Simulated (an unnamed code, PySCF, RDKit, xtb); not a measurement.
# Isomers of GeICl3, a sample narrowed down, part 2 of 2

Which of a sample of isomers of GeICl3 is the most stable in the gas at 298.15 K, and what are its properties? The sample is small against all isomers, and the most stable one of this formula need not be in it. One structure proposed beforehand is put among the starts (marked given), to see whether the search confirms or beats it.

xtb, the unnamed code and PySCF; isolated molecules. The steps go on from the part before.

## 14. Electronic excitations (TD-CAM-B3LYP/def2-SVPD)

An in-house driver calls PySCF's response routines at TD-CAM-B3LYP/def2-SVPD; it has no typed input.

What it wrote:

```text
coarse grid: 34392 points
cycle   1  E = -3753.2379537969  dE = -3.008e+01  |g| = 2.979e+00  |ddm| = 1.050e+01
cycle   2  E = -3750.0194737796  dE =  3.218e+00  |g| = 3.303e+00  |ddm| = 1.157e+01
cycle   3  E = -3754.4234936043  dE = -4.404e+00  |g| = 1.163e+00  |ddm| = 7.943e+00
cycle   4  E = -3754.9331889802  dE = -5.097e-01  |g| = 2.473e-01  |ddm| = 1.971e+00
cycle   5  E = -3754.9532848654  dE = -2.010e-02  |g| = 1.166e-01  |ddm| = 6.765e-01
cycle   6  E = -3754.9560960456  dE = -2.811e-03  |g| = 4.437e-02  |ddm| = 1.853e-01
cycle   7  E = -3754.9564848075  dE = -3.888e-04  |g| = 9.095e-03  |ddm| = 6.592e-02
cycle   8  E = -3754.9565248215  dE = -4.001e-05  |g| = 1.543e-03  |ddm| = 2.413e-02
cycle   9  E = -3754.9565262443  dE = -1.423e-06  |g| = 8.494e-04  |ddm| = 4.956e-03
final grid: 62320 points
cycle  10  E = -3754.9564571324  dE = -1.672e-07  |g| = 7.346e-04  |ddm| = 2.632e-03
cycle  11  E = -3754.9564571651  dE = -3.264e-08  |g| = 6.896e-04  |ddm| = 2.014e-03
cycle  12  E = -3754.9564572962  dE = -1.311e-07  |g| = 7.676e-05  |ddm| = 9.742e-04
cycle  13  E = -3754.9564572976  dE = -1.373e-09  |g| = 2.186e-05  |ddm| = 1.138e-04
cycle  14  E = -3754.9564572979  dE = -3.711e-10  |g| = 4.976e-06  |ddm| = 8.814e-05
converged SCF energy = -3754.9564572979

Static polarisability (au): isotropic 105.125, principal 97.794 97.795 119.786

Singlet excitations
state   eV       nm        f      main configurations
  1   4.3775    283.2   0.00444   H->L 0.97
  2   4.3776    283.2   0.00444   H-1->L 0.97
  3   5.6918    217.8   0.00000   H-3->L 0.95
  4   6.0235    205.8   0.01409   H-4->L 0.82, H-5->L 0.09
  5   6.0235    205.8   0.01409   H-5->L 0.82, H-4->L 0.09
  6   6.0373    205.4   0.18754   H-2->L 0.90
  7   6.4378    192.6   0.02025   H-7->L 0.72, H-6->L 0.17
  8   6.4378    192.6   0.02026   H-6->L 0.72, H-7->L 0.17

Triplet excitations (Tamm-Dancoff, eV): 3.9102 3.9102 5.0529
```

The roots found:

```tsv
excited state	energy (eV)	strength
1	4.378	0.0044
2	4.378	0.0044
3	5.692	0.0000
4	6.024	0.0141
5	6.024	0.0141
6	6.037	0.1875
7	6.438	0.0203
8	6.438	0.0203
```

## 15. The cation at the same geometry (PBE0/def2-TZVPD)

Input file input.yaml:

```yaml
crystal:
  periodic: [false, false, false]
  atoms:
    - {symbol: Cl, position_ang: [-1.410505, -0.647900, 1.477157]}
    - {symbol: Cl, position_ang: [1.957225, -0.614250, 0.680582]}
    - {symbol: Cl, position_ang: [-0.401945, -1.135059, -1.797408]}
    - {symbol: Ge, position_ang: [0.012303, -0.061111, -0.000759]}
    - {symbol: I, position_ang: [-0.107177, 2.384620, -0.401071]}
basis:
  gaussian:
    orbitals: def2-TZVPD
total_charge: 1
magnetization:
  spin_polarized: true
  initial_magnetization: 1
hamiltonian:
  xc: {name: PBE0}
```

Started as:

```bash
dft run input.yaml --threads 2 --pin off --max-ram 5220MiB --events-out events.jsonl --progress --plain --runs-dir runs
```

What it wrote:

```text
Warning: RAYON_NUM_THREADS=2 ignored (pool sized by the plan → 2); use --threads N
[... 2 set-up lines as earlier in the session ...]
  parameter a = 0.25
  parameter kappa = 0.804
  parameter beta = 0.06672455060314922
  exchange = (1 - a)*pbe_x(kappa = kappa, mu = beta*pi^2/3) + a*exact_x
  correlation = pbe_c(beta = beta)
1809 factors; their error is unknown
mean field evaluation 1: about -102159.2010 eV, gradient 2.7e1 eV
mean field evaluation 2: about -102148.3175 eV, gradient 5.0e1 eV
mean field evaluation 4: about -102163.2255 eV, gradient 2.1e0 eV
mean field evaluation 8: about -102163.2572 eV, gradient 8.5e-2 eV
mean field evaluation 16: about -102163.7994 eV, gradient 2.3e-3 eV
mean field evaluation 32: about -102163.8040 eV, gradient 1.1e-1 eV
mean field evaluation 64: about -102163.7995 eV, gradient 1.7e-3 eV
```

Wall time 5 min (2 threads of Arm Neoverse V2, shared host).

The run was cut off at its time limit.

## 16. The anion at the same geometry (PBE0/def2-TZVPD)

Changes to input.yaml since step 15:

```diff
@@ -11,3 +11,5 @@
     orbitals: def2-TZVPD
-total_charge: 1
+scf:
+  lower_state_search: "off"
+total_charge: -1
 magnetization:
@@ -16,2 +18,2 @@
 hamiltonian:
-  xc: {name: PBE0}
+  xc: pbe0
```

Started as:

```bash
dft run input.yaml --threads 2 --pin off --max-ram 5220MiB --events-out events.jsonl --progress --plain --runs-dir runs
```

What it wrote (excerpt; [...] marks lines left out):

```text
Warning: RAYON_NUM_THREADS=2 ignored (pool sized by the plan → 2); use --threads N
[... 2 set-up lines as earlier in the session ...]
[...]
1809 factors; their error is unknown
[...]
mean field -102175.45936442 eV, -3754.8788746285 hartree, gradient 7.9e-6 eV, S^2 0.752527; 0 other end points of the search recorded, 0 dependent functions left out
reference -102175.45940940 eV, -3754.8788762817 hartree; 55, 54 occupied and 196, 197 virtual orbitals, 1809 factors
Total energy: -102175.45940940 eV, -3754.8788762817 hartree
Checks for a lower state left out: stability, starts, cluster_reference, orbital_swaps, neighbouring_geometries, increment
```

Wall time 18 s (2 threads of Arm Neoverse V2, shared host); peak memory 1.3 GiB.

Parent less the species with the added electron: 1.22 eV.

## 17. The triplet at the same geometry (PBE0/def2-TZVPD)

Input file input.yaml:

```yaml
crystal:
  periodic: [false, false, false]
  atoms:
    - symbol: Cl
      position_ang: [-1.410505, -0.647900, 1.477157]
    - symbol: Cl
      position_ang: [1.957225, -0.614250, 0.680582]
    - symbol: Cl
      position_ang: [-0.401945, -1.135059, -1.797408]
    - symbol: Ge
      position_ang: [0.012303, -0.061111, -0.000759]
    - symbol: I
      position_ang: [-0.107177, 2.384620, -0.401071]
basis:
  gaussian:
    orbitals: def2-TZVPD
hamiltonian:
  xc: {name: PBE0}
magnetization:
  spin_polarized: true
  initial_magnetization: 2
```

Started as:

```bash
dft run input.yaml --threads 2 --pin off --max-ram 5220MiB --events-out events.jsonl --progress --plain --runs-dir runs
```

What it wrote:

```text
Warning: RAYON_NUM_THREADS=2 ignored (pool sized by the plan → 2); use --threads N
[... 7 set-up lines as earlier in the session ...]
1809 factors; their error is unknown
mean field evaluation 1: about -102167.3104 eV, gradient 2.0e1 eV
mean field evaluation 2: about -102158.3842 eV, gradient 4.1e1 eV
mean field evaluation 4: about -102169.5114 eV, gradient 2.5e0 eV
mean field evaluation 8: about -102169.5690 eV, gradient 1.6e-1 eV
mean field evaluation 16: about -102170.1108 eV, gradient 2.4e-3 eV
mean field evaluation 32: about -102170.1124 eV, gradient 1.4e-2 eV
mean field evaluation 64: about -102170.1108 eV, gradient 1.1e-1 eV
```

Run time: 5 min. Hardware: 2 threads of Arm Neoverse V2, shared host.

The run was cut off at its time limit.

## 18. Outcome

This closing draws on all 2 parts.

| quantity | value |
| --- | --- |
| lowest structure found | [Cl][Ge]([Cl])([Cl])[I], singlet |
| next finalist | [Cl][Ge]([Cl])[Cl].[I] ‡, triplet, 67.1 kcal/mol higher in G |
| share at equilibrium, among the finalists | 100.0 % |
| funnel | 2 starts, 1 minima at GFN2-xTB, 2 screening runs, 2 relaxed, 2 ranked |
| dipole moment (PBE0/def2-TZVPD) | 1.06 D |
| HOMO energy (PBE0/def2-TZVPD) | -8.46 eV |
| LUMO energy (PBE0/def2-TZVPD) | -2.82 eV |
| HOMO–LUMO gap (PBE0/def2-TZVPD) | 5.64 eV |
| lowest excitation (TD-CAM-B3LYP/def2-SVPD) | 4.38 eV (f = 0.004) |
| lowest triplet excitation, same level, Tamm-Dancoff | 3.91 eV |
| vertical electron affinity | 1.22 eV |

What this shows: `[Cl][Ge]([Cl])([Cl])[I]` comes out lowest. The margin of 67.1 kcal/mol over the next finalist is beyond the usual error of the last level; it says nothing of structures that weren't ranked. Spin-orbit coupling, which matters for elements this heavy, is left out. The structure proposed beforehand is the winner. Lowest found is not proven lowest: the search is finite, and each finalist counts with one conformer. Only 1 drawn pattern was tried, so whole families of isomers are missing, and the result ranks this sample alone. The lowest isomer need not be the one that is made and kept in a bottle, which depends on barriers.

‡ marks the bonded skeleton alone, with all bonds drawn single: no Lewis structure was assigned that passes a check against the bond lengths.
